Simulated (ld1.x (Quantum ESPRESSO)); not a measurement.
**Neodymium: generating and testing a PAW potential**

Aim: build the potential from the settings below, then test how well it stands in for the atom: other configurations, scattering, ghost states and the plane-wave cutoff that it needs.

Program: ld1.x (Quantum ESPRESSO) 7.5. Reference atom: PBEsol, scalar-relativistic, spherical and spin-unpolarised. All values are calculated.

### 1 The design

The settings as typed:

```
element                 : neodymium (Nd, Z = 60)
type                    : PAW
frozen core             : [Kr] 4d10
valence charge          : 14
reference configuration : 4f4 5s2 5p6 5d0 6s0 6p0 (charge +2)
partial waves           : 5s (bound): rcut 1.95, rcutus 2.25 bohr; 6s (bound, empty): rcut 1.95, rcutus 2.25 bohr; 5p (bound): rcut 2.70, rcutus 2.95 bohr; 6p (bound, empty): rcut 2.70, rcutus 2.95 bohr; 5d (bound, empty): rcut 2.60, rcutus 3.30 bohr; 5d channel at 1.15 Ry: rcut 2.60, rcutus 3.30 bohr; 4f (bound): rcut 0.95, rcutus 1.10 bohr; 4f channel at 0.05 Ry: rcut 0.95, rcutus 1.10 bohr
local potential         : all-electron potential smoothed inside 1.20 bohr (lloc = -2)
core correction         : Bessel-smoothed model core, default radius (core density twice the valence density)
augmentation charge     : BESSEL, radius 0.70 bohr
```

The outer shells as boxes (Hund's rule for the drawing; the calculation is spin-unpolarised):

```
[Kr] core
4d [↑↓][↑↓][↑↓][↑↓][↑↓]
4f [↑ ][↑ ][↑ ][↑ ][  ][  ][  ]
5s [↑↓]
5p [↑↓][↑↓][↑↓]
5d [  ][  ][  ][  ][  ]
6s [  ]
6p [  ][  ][  ]
```

The nodes and maxima of the atom's own shells, from an earlier all-electron run, set the scale for the radii.

All-electron outer shells of the reference configuration (PBEsol, scalar-relativistic, ld1.x):

```tsv
shell	level (eV)	outermost node (bohr)	outermost maximum (bohr)
4p	-238.49	0.32	0.59
4d	-129.39	0.29	0.62
5s	-53.46	0.72	1.32
5p	-35.00	0.77	1.50
4f	-14.60	–	0.67
5d	-13.51	0.88	2.10
6s	-13.23	1.75	3.34
6p	-9.48	2.05	4.03
```

### 2 Generation

Nd.in

```
 &input
   title='Nd', zed=60., rel=1, dft='PBESOL', iswitch=3,
   config='[Xe] 4f4 5d0 6s0 6p0',
   nld=4, rlderiv=3.60, eminld=-6.0, emaxld=5.0, deld=0.02
 /
 &inputp
   pseudotype=3, lpaw=.true., tm=.true., lloc=-2, rcloc=1.20,
   nlcc=.true., new_core_ps=.true.,
   which_augfun='BESSEL', rmatch_augfun=0.70,
   file_pseudopw='Nd.UPF', file_wfcaegen='ae.wfc', file_wfcncgen='nc.wfc', file_beta='beta', file_chi='chi', file_wfcusgen='us.wfc'
 /
8
5S  1  0   2.00   0.00  1.95  2.25  0.0
6S  2  0   0.00   0.00  1.95  2.25  0.0
5P  2  1   6.00   0.00  2.70  2.95  0.0
6P  3  1   0.00   0.00  2.70  2.95  0.0
5D  3  2   0.00   0.00  2.60  3.30  0.0
5D  3  2   0.00   1.15  2.60  3.30  0.0
4F  4  3   4.00   0.00  0.95  1.10  0.0
4F  4  3   0.00   0.05  0.95  1.10  0.0
 &test
   configts(1)='4f4 5s2 5p6 5d0 6s0 6p0'
 /
```

Started as:

```sh
$ ld1.x < Nd.in > Nd.out
```

The output, Nd.out (without the banner and most projector matrices):

```text
     Program LD1 v.7.5
     --------------------------- All-electron run ----------------------------

     Nd
     scalar relativistic calculation

     atomic number is 60.00
     dft =PBESOL   lsd =0 sic =0 latt =0  beta=0.20 tr2=1.0E-14
     Exchange-correlation= PBESOL
                           (   1   4  10   8   0   0   0)
     mesh =1257 r(mesh) = 100.04854 a.u. xmin = -7.00 dx = 0.01250
     1 Ry =  13.60569312 eV, c = 137.03599908

     n l     nl                  e(Ry)          e(Ha)          e(eV)
     1 0     1S 1( 2.00)     -3189.6575     -1594.8287    -43397.5007
     2 0     2S 1( 2.00)      -516.7187      -258.3594     -7030.3162
     2 1     2P 1( 6.00)      -462.0677      -231.0338     -6286.7511
     3 0     3S 1( 2.00)      -112.8201       -56.4101     -1534.9963
     3 1     3P 1( 6.00)       -95.5875       -47.7937     -1300.5336
     4 0     4S 1( 2.00)       -23.1727       -11.5864      -315.2808
     4 1     4P 1( 6.00)       -17.5290        -8.7645      -238.4949
     3 2     3D 1(10.00)       -71.6714       -35.8357      -975.1393
     5 0     5S 1( 2.00)        -3.9294        -1.9647       -53.4626
     5 1     5P 1( 6.00)        -2.5722        -1.2861       -34.9960
     4 2     4D 1(10.00)        -9.5098        -4.7549      -129.3877
     4 3     4F 1( 4.00)        -1.0731        -0.5365       -14.6002
     5 2     5D 1( 0.00)        -0.9928        -0.4964       -13.5083
     6 0     6S 1( 0.00)        -0.9725        -0.4862       -13.2309
     6 1     6P 1( 0.00)        -0.6966        -0.3483        -9.4781

     final scf error:  1.8E-15 reached in  29 iterations

     Etot =  -19239.727324 Ry,   -9619.863662 Ha, -261769.825735 eV

     Ekin =   20476.849405 Ry,   10238.424702 Ha,  278601.729124 eV
     Encl =  -46682.291607 Ry,  -23341.145804 Ha, -635144.933889 eV
     Eh   =    7402.369813 Ry,    3701.184907 Ha,  100714.372060 eV
     Exc  =    -436.654934 Ry,    -218.327467 Ha,   -5940.993030 eV

     normalization and overlap integrals

     s(1S/1S) =  1.000000  <r> =   0.0236  <r2> =    0.0008  r(max) =   0.0151
     s(2S/2S) =  1.000000  <r> =   0.1010  <r2> =    0.0120  r(max) =   0.0857
     s(2P/2P) =  1.000000  <r> =   0.0888  <r2> =    0.0096  r(max) =   0.0693
     s(3S/3S) =  1.000000  <r> =   0.2664  <r2> =    0.0811  r(max) =   0.2449
     s(3P/3P) =  1.000000  <r> =   0.2646  <r2> =    0.0811  r(max) =   0.2389
     s(4S/4S) =  1.000000  <r> =   0.6075  <r2> =    0.4165  r(max) =   0.5659
     s(4P/4P) =  1.000000  <r> =   0.6434  <r2> =    0.4709  r(max) =   0.5875
     s(3D/3D) =  1.000000  <r> =   0.2418  <r2> =    0.0688  r(max) =   0.1956
     s(5S/5S) =  1.000000  <r> =   1.4701  <r2> =    2.4291  r(max) =   1.3240
     s(5P/5P) =  1.000000  <r> =   1.7124  <r2> =    3.3205  r(max) =   1.5003
     s(4D/4D) =  1.000000  <r> =   0.7075  <r2> =    0.5812  r(max) =   0.6176
     s(4F/4F) =  1.000000  <r> =   1.0834  <r2> =    1.5902  r(max) =   0.6657
     s(5D/5D) =  1.000000  <r> =   2.5876  <r2> =    7.7769  r(max) =   2.1026
     s(6S/6S) =  1.000000  <r> =   3.6655  <r2> =   15.0028  r(max) =   3.3389
     s(6P/6P) =  1.000000  <r> =   4.4621  <r2> =   22.2636  r(max) =   4.0275

     ------------------------ End of All-electron run ------------------------

     --------------------- Generating PAW atomic setup --------------------

      Generating local potential from pseudized AE potential:
      Matching radius rcloc =   1.2000
      Enforcing V''(0)=0 (lloc=-2)

      Local pseudo, rcloc= 1.198 Estimated cut-off energy=    21.99 Ry

      Computing core charge for nlcc:

       r > 0.99 : true rho core
      Core charge pseudized with two Bessel functions
      Integrated core pseudo-charge :  23.51
      Wfc-us  5S rcutus= 2.238  Estimated cut-off energy=    10.87 Ry
      Wfc-us  6S rcutus= 2.238  Estimated cut-off energy=    21.78 Ry
      Wfc-us  5P rcutus= 2.947  Estimated cut-off energy=    10.04 Ry
      Wfc-us  6P rcutus= 2.947  Estimated cut-off energy=    18.92 Ry
      Wfc-us  5D rcutus= 3.339  Estimated cut-off energy=    10.52 Ry
      Wfc-us  5D rcutus= 3.339  Estimated cut-off energy=     9.76 Ry
      Wfc-us  4F rcutus= 1.111  Estimated cut-off energy=   126.25 Ry
      Wfc-us  4F rcutus= 1.111  Estimated cut-off energy=   132.76 Ry

     Required augmentation: BESSEL   radius:    0.700000
     Suggested rho cutoff for augmentation: 307.82 Ry

     Estimated PAW energy = -528.692561 Ryd

     The PAW screened D coefficients
    12.99900     6.66375     0.00000     0.00000     0.00000     0.00000
     0.00000     0.00000
     6.66375     3.41008     0.00000     0.00000     0.00000     0.00000
     0.00000     0.00000
     0.00000     0.00000     0.45686     2.52599     0.00000     0.00000
     0.00000     0.00000
     0.00000     0.00000     2.52599     3.08954     0.00000     0.00000
     0.00000     0.00000
     0.00000     0.00000     0.00000     0.00000    -0.02378    -0.07969
     0.00000     0.00000
     0.00000     0.00000     0.00000     0.00000    -0.07969     0.22199
     0.00000     0.00000
     0.00000     0.00000     0.00000     0.00000     0.00000     0.00000
    -4.22993    -2.65491
     0.00000     0.00000     0.00000     0.00000     0.00000     0.00000
    -2.65491    -1.65472

     The PAW descreened D coefficients (US)
    -3.32351    -2.06663     0.00000     0.00000     0.00000     0.00000
     0.00000     0.00000
    -2.06663    -1.32865     0.00000     0.00000     0.00000     0.00000
     0.00000     0.00000
     0.00000     0.00000     6.52646    -4.58706     0.00000     0.00000
     0.00000     0.00000
     0.00000     0.00000    -4.58706    -8.04215     0.00000     0.00000
     0.00000     0.00000
     0.00000     0.00000     0.00000     0.00000     4.11967     5.13528
     0.00000     0.00000
     0.00000     0.00000     0.00000     0.00000     5.13528     3.33423
     0.00000     0.00000
     0.00000     0.00000     0.00000     0.00000     0.00000     0.00000
     1.99053     1.58279
     0.00000     0.00000     0.00000     0.00000     0.00000     0.00000
     1.58279     1.25136

     ------------------- End of pseudopotential generation -------------------

     [... the all-electron block is printed once more ...]


     Computing logarithmic derivative in   3.62163
     Computing logarithmic derivative in   3.62163
     Computing the partial wave expansion
     R is outside the sphere for l=    0 j= 0.00
     R is outside the sphere for l=    0 j= 0.00
     R is outside the sphere for l=    1 j= 0.00
     R is outside the sphere for l=    1 j= 0.00
     R is outside the sphere for l=    2 j= 0.00
     R is outside the sphere for l=    2 j= 0.00
     R is outside the sphere for l=    3 j= 0.00
     R is outside the sphere for l=    3 j= 0.00

     ---------------------- Testing the pseudopotential ----------------------

     Nd
     scalar relativistic calculation

     atomic number is 60.00   valence charge is 14.00
     dft = SLA  PW   PSX  PSC   lsd =0 sic =0 latt =0  beta=0.20 tr2=1.0E-14
     mesh =1257 r(mesh) = 100.04854 xmin = -7.00 dx = 0.01250

     n l     nl             e AE (Ry)        e PS (Ry)    De AE-PS (Ry)
     4 3     4F   1( 4.00)       -1.07310       -1.07306       -0.00004
     1 0     5S   1( 2.00)       -3.92943       -3.92943       -0.00000
     2 1     5P   1( 6.00)       -2.57216       -2.57216       -0.00000
     3 2     5D   1( 0.00)       -0.99284       -0.99284        0.00000
     2 0     6S   1( 0.00)       -0.97246       -0.97245       -0.00000
     3 1     6P   1( 0.00)       -0.69662       -0.69663        0.00000

     eps = 5.9E-17  iter = 24

     Etot =  -19239.727324 Ry,   -9619.863662 Ha, -261769.825735 eV
     Etotps =  -528.692444 Ry,    -264.346222 Ha,   -7193.227145 eV

     Ekin =     220.877093 Ry,     110.438547 Ha,    3005.185950 eV
     Encl =    -402.034404 Ry,    -201.017202 Ha,   -5469.956720 eV
     Ehrt =      89.119833 Ry,      44.559916 Ha,    1212.537095 eV
     Ecxc =    -436.654966 Ry,    -218.327483 Ha,   -5940.993470 eV
     (Ecc =     -72.794469 Ry,     -36.397234 Ha,    -990.419202 eV)

     ---------------------- End of pseudopotential test ----------------------
```

Wall time 1.7 s (1 thread of Neoverse-V1, shared host). This counts the later configuration tests of the new file too.

Partial waves on a coarse radial grid (AE all-electron, PS pseudo):

```csv
r (bohr),6p AE,6p PS,4f AE,4f PS
0.165,0.1033,0.0374,0.1771,0.0090
0.330,-0.0411,0.1420,0.6143,0.1145
0.495,-0.1689,0.2931,0.8878,0.3941
0.660,-0.0864,0.4609,0.9602,0.7203
0.825,0.0676,0.6130,0.9214,0.8782
0.990,0.1965,0.7207,0.8390,0.8396
1.155,0.2692,0.7651,0.7462,0.7462
1.320,0.2864,0.7394,0.6568,0.6568
1.485,0.2596,0.6497,0.5753,0.5753
1.650,0.2020,0.5121,0.5027,0.5027
1.815,0.1255,0.3486,0.4390,0.4390
1.980,0.0395,0.1811,0.3834,0.3834
2.145,-0.0492,0.0274,0.3348,0.3348
2.310,-0.1354,-0.1025,0.2925,0.2925
2.475,-0.2160,-0.2062,0.2556,0.2556
2.640,-0.2888,-0.2874,0.2234,0.2234
2.805,-0.3528,-0.3529,0.1953,0.1953
2.970,-0.4075,-0.4075,0.1709,0.1709
3.135,-0.4531,-0.4531,0.1496,0.1496
3.300,-0.4897,-0.4897,0.1311,0.1311
3.465,-0.5178,-0.5178,0.1149,0.1149
3.630,-0.5378,-0.5378,0.1007,0.1007
3.795,-0.5507,-0.5507,0.0883,0.0883
3.960,-0.5568,-0.5568,0.0774,0.0774
4.125,-0.5572,-0.5572,0.0678,0.0678
4.290,-0.5524,-0.5524,0.0593,0.0593
```

### 3 Configuration tests

Nd.test.in

```
 &input
   title='Nd', zed=60., rel=1, dft='PBESOL', iswitch=2,
   config='[Xe] 4f4 5d0 6s0 6p0'
 /
 &test
   file_pseudo='Nd.UPF', nconf=8,
   configts(1)='4f4 5s2 5p6 5d0 6s0 6p0',
   configts(2)='4f4 5s2 5p6 5d0 6s2 6p0',
   configts(3)='4f4 5s2 5p6 5d0 6s1 6p0',
   configts(4)='4f3 5s2 5p6 5d0 6s0 6p0',
   configts(5)='4f4 5s2 5p6 5d0 6s1 6p1',
   configts(6)='4f5 5s2 5p6 5d0 6s0 6p0',
   configts(7)='4f4 5s2 5p6 5d0 6s1.5 6p0',
   configts(8)='4f4 5s2 5p5 5d0 6s2 6p0'
 /
```

Started as:

```sh
$ ld1.x < Nd.test.in > Nd.test.out
```

Nd.test.out, the pseudopotential blocks:

```text
     ---------------------- Testing the pseudopotential ----------------------

     Nd
     scalar relativistic calculation

     atomic number is 60.00   valence charge is 14.00
     dft =SLA  PW   PSX  PSC   lsd =0 sic =0 latt =0  beta=0.20 tr2=1.0E-14
     mesh =1257 r(mesh) = 100.04854 xmin = -7.00 dx = 0.01250

     n l     nl             e AE (Ry)        e PS (Ry)    De AE-PS (Ry)
     4 3     4F   1( 4.00)       -1.07310       -1.07306       -0.00004
     1 0     5S   1( 2.00)       -3.92943       -3.92943       -0.00000
     2 1     5P   1( 6.00)       -2.57216       -2.57216       -0.00000
     3 2     5D   1( 0.00)       -0.99284       -0.99284        0.00000
     2 0     6S   1( 0.00)       -0.97246       -0.97245       -0.00000
     3 1     6P   1( 0.00)       -0.69662       -0.69663        0.00000

     eps = 7.8E-15  iter = 20

     Etot =  -19239.727324 Ry,   -9619.863662 Ha, -261769.825735 eV
     Etotps =  -528.692444 Ry,    -264.346222 Ha,   -7193.227145 eV

     Ekin =     220.877094 Ry,     110.438547 Ha,    3005.185953 eV
     Encl =    -402.034404 Ry,    -201.017202 Ha,   -5469.956722 eV
     Ehrt =      89.119833 Ry,      44.559916 Ha,    1212.537095 eV
     Ecxc =    -436.654966 Ry,    -218.327483 Ha,   -5940.993470 eV
     (Ecc =     -72.794469 Ry,     -36.397234 Ha,    -990.419202 eV)

     ---------------------- End of pseudopotential test ----------------------
```

7 tests gave no usable energy difference (4f4 5s2 5p6 5d0 6s2 6p0; 4f4 5s2 5p6 5d0 6s1 6p0; 4f3 5s2 5p6 5d0 6s0 6p0; 4f4 5s2 5p6 5d0 6s1 6p1; others); the test run stopped with "negative rho".

### 4 Scattering by logarithmic derivatives

Taken from the files of the generation run. The phase is arctan(r·u′/u) with u = r·R, unwrapped, with energies in Ry. A pole is an energy at which the radial function vanishes at the test radius. The pseudo phase is shifted by a multiple of π to meet the all-electron one at the reference energy. Levels narrower than the energy grid can be missing from the poles. Left out: s, p, where the overlap operator is not positive , so their phases aren't trusted. The last column is the largest difference on the grid between −1 and +1 Ry.

| channel | radius (bohr) | reference (Ry) | poles AE | poles PS | window around the reference with phases within 0.05 rad (Ry) | largest difference near zero (rad) |
| --- | --- | --- | --- | --- | --- | --- |
| d | 3.62 | -0.99 | -0.68, 2.81 | -0.68, 2.55 | below 2.9 | 0.014 |
| f | 3.62 | -1.07 | -1.05, 1.37 | -1.05, 1.37 | the whole range | 0.000 |

Phases (rad) along the scan:

```csv
E (Ry),d AE,d PS,f AE,f PS
-6.00,1.448,1.448,1.454,1.454
-5.48,1.442,1.441,1.449,1.449
-4.96,1.433,1.433,1.442,1.442
-4.44,1.423,1.423,1.434,1.434
-3.92,1.411,1.410,1.424,1.424
-3.40,1.394,1.393,1.412,1.412
-2.88,1.371,1.370,1.397,1.397
-2.36,1.333,1.332,1.375,1.375
-1.84,1.256,1.254,1.342,1.342
-1.32,0.900,0.896,1.270,1.270
-0.80,-1.470,-1.471,-1.883,-1.883
-0.28,-1.739,-1.742,-2.146,-2.146
0.24,-1.956,-1.963,-3.562,-3.562
0.76,-2.848,-2.862,-4.499,-4.499
1.28,-4.294,-4.295,-4.691,-4.691
1.80,-4.559,-4.565,-4.800,-4.800
2.32,-4.657,-4.675,-4.933,-4.934
2.84,-4.716,-4.763,-5.396,-5.398
3.36,-4.765,-4.968,-7.323,-7.324
3.88,-4.820,-7.484,-7.675,-7.676
4.40,-4.907,-7.761,-7.776,-7.776
4.92,-5.153,-7.827,-7.830,-7.830
```

### 5 Plane-wave convergence, by spherical Bessel functions

A separate test, outside the generator: the pseudo-atom's Hamiltonian at the reference potential is diagonalised in spherical Bessel functions j_l(qr) that vanish at 20 bohr, with q² up to the cutoff.

No cutoffs are read. The overlap operator is not positive in s, p (lowest eigenvalue -0.408), so the test is not defined there. The ghost test is not conclusive.

### 6 Outcome

| quantity | value |
| --- | --- |
| cutoffs | not determined |
| bound ghosts | not determined |
| configuration tests | no usable energy difference |
| largest phase difference near zero energy, channels read | 0.014 rad |
| lowest eigenvalue of the overlap (Bessel basis) | -0.408 (s) |

In words: The overlap operator is not positive definite in s, p, so a plane-wave run would break down once the basis is large enough. The test run broke off, so later configurations gave nothing; no test gave an energy difference. No cutoffs are read. Ghosts could not be judged. Near zero energy the phases of the channels with partial waves that could be evaluated agree within 0.014 rad.
